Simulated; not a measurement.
# Nb3AlC2: a trial structure relaxed, part 2 of 2

Where does Nb3AlC2 go from the start given, ScCo3B2 type (P6/mmm, No. 191)?

DFT PBE, scalar-relativistic, plane waves, PAW.

## Step 4: The relaxation

input.yaml

```yaml
crystal:
  lattice:
    - [5.7598828831, 0.0, 0.0]
    - [-2.8799414415, 4.9882048996, 0.0]
    - [0.0, 0.0, 3.0109776635]
  atoms:
    - { symbol: Al, position: [0.0, 0.0, 0.0] }
    - { symbol: Nb, position: [0.5, 0.0, 0.5] }
    - { symbol: Nb, position: [0.5, 0.5, 0.5] }
    - { symbol: Nb, position: [0.0, 0.5, 0.5] }
    - { symbol: C, position: [0.3333333333, 0.6666666667, 0.0] }
    - { symbol: C, position: [0.6666666667, 0.3333333333, 0.0] }
basis:
  ecutwfc: 420
kpoints:
  mp_grid: { grid: [6, 6, 12] }
hamiltonian:
  xc: pbe
scf:
  occupations: { method: gaussian, width: 0.1 }
output:
  forces: true
  stress: true
  eigenvalues: true
relax:
  adjacent_minimum: "off"
  f_tol: 0.01
  max_steps: 80
  cell: { stress_tol: 0.05 }
```

On the command line:

```console
dft run input.yaml --threads 1 --pin off --max-ram 2560MiB --backend cpu --events-out ev --progress --plain --runs-dir out
```

Output (excerpt; [...] marks lines left out):

```text
Warning: RAYON_NUM_THREADS=1 ignored (pool sized by the plan → 1); use --threads N
[...]
Pseudopotentials: kind: paw
Pseudopotential: Al, paw, valence charge 3, recommended cutoff 420 eV (normal), Al.paw
Pseudopotential: Nb, paw, valence charge 13, recommended cutoff 420 eV (normal), Nb.paw
Pseudopotential: C, paw, valence charge 4, recommended cutoff 420 eV (normal), C.paw
Functional definition: PBE
[...]
Crystal: 6 atoms, lattice volume = 86.510 Å³
Basis set: ecut = 420 eV, 1667 PW (Γ), exchange–correlation on 80×80×48 points (8 copies of the dense FFT grid, shifted against one another)
Bands: 31, of which v1, the nominal top of the filled ones, is band 25 counted from 1 (24 counted from 0)
Symmetry: 24 space group operations
Space group: P6/mmm (ITA 191), of the structure as read, at distance tolerance 4.4e-5 Å
k-points: 49 of 432
[...]
--- Band table (eV; the first three rows and the last of 49) ---
[...]
--- Relaxed structure (3 steps of the walk, 2 accepted, 1 SCFs on fresh bases) ---
  F+E_penalty+E_count = -14696.11157656 eV   max|allowed force component| = 8.481e-18 eV/Å   (the final SCF, on the basis selected at the relaxed cell)
  cell:  # Å, volume = 86.5590 Å³
    - [5.769422503405248, -2.8915629885460953e-11, 5.782714927859313e-31]
    - [-2.884711251677583, 4.996466453129014, -9.977775928515003e-20]
    - [4.589100548624076e-34, -6.022779949261023e-20, 3.0027359260893385]
  atoms:
    - { symbol: Al, position: [-2.2190763041073268e-35, 2.010920826728372e-37, 1.131959884853339e-72] }
    - { symbol: Nb, position: [0.5, 6.346978890568849e-28, 0.49999999999999994] }
    - { symbol: Nb, position: [0.5, 0.49999999999999994, 0.49999999999999994] }
    - { symbol: Nb, position: [3.0135196572041184e-21, 0.49999999999999994, 0.49999999999999994] }
    - { symbol: C, position: [0.3333333333333333, 0.6666666666666666, -7.824090399073146e-35] }
    - { symbol: C, position: [0.6666666666666666, 0.33333333333333326, 8.125016952883651e-35] }
```

Run time: 41 s. Hardware: 1 thread of Arm Neoverse V1, shared host; peak memory 0.41 GiB.

Step by step:

```csv
step,E - E(step 1) (eV/cell),largest force component (eV/Å),pressure (GPa),volume (Å³)
1,0.0000,0.0000,0.02,86.51
2,0.0013,0.0000,-0.24,86.72
3,-0.0010,0.0000,0.00,86.56
4,-0.0010,0.0000,0.00,86.56
```

Step 1 is the start. Step 4 repeats the geometry before it on a plane-wave basis chosen anew for that cell, so its energy need not be comparable with the rows above. Step 2 was tried and not accepted.

|  | before | after | change |
| --- | --- | --- | --- |
| a (Å) | 5.760 | 5.769 | +0.2 % |
| b (Å) | 5.760 | 5.769 | +0.2 % |
| c (Å) | 3.011 | 3.003 | -0.3 % |
| volume (Å³/atom) | 14.42 | 14.43 | +0.1 % |
| shortest distance (Å) | 2.243 | 2.242 | 0.0 % |
| space group (0.01 Å) | P6/mmm | P6/mmm | same |

Forces and stress were held to the start's 24 operations: a distortion of lower symmetry was not tested.

## Step 5: Results

The summary covers parts 1 to 2. Changes of volume or cell count from the first structure of part 1.

Formation energies count from the elements, computed with the same settings in runs not shown here.

```
                          quantity                                                                       value
                              cell  a = 5.769 Å, b = 5.769 Å, c = 3.003 Å, α = 90.00°, β = 90.00°, γ = 120.00°
                       space group                                                            P6/mmm (No. 191)
                            volume                                                               14.43 Å³/atom
                   gap on the mesh                                                                none (metal)
formation energy from the elements                                                              +0.024 eV/atom
```

In words: The space group stayed P6/mmm, and from the first guess the volume went from 13.50 to 14.43 Å³/atom. The formation energy of +0.02 eV/atom is positive, so the elements lie lower than this structure; another structure of the compound can lie lower.
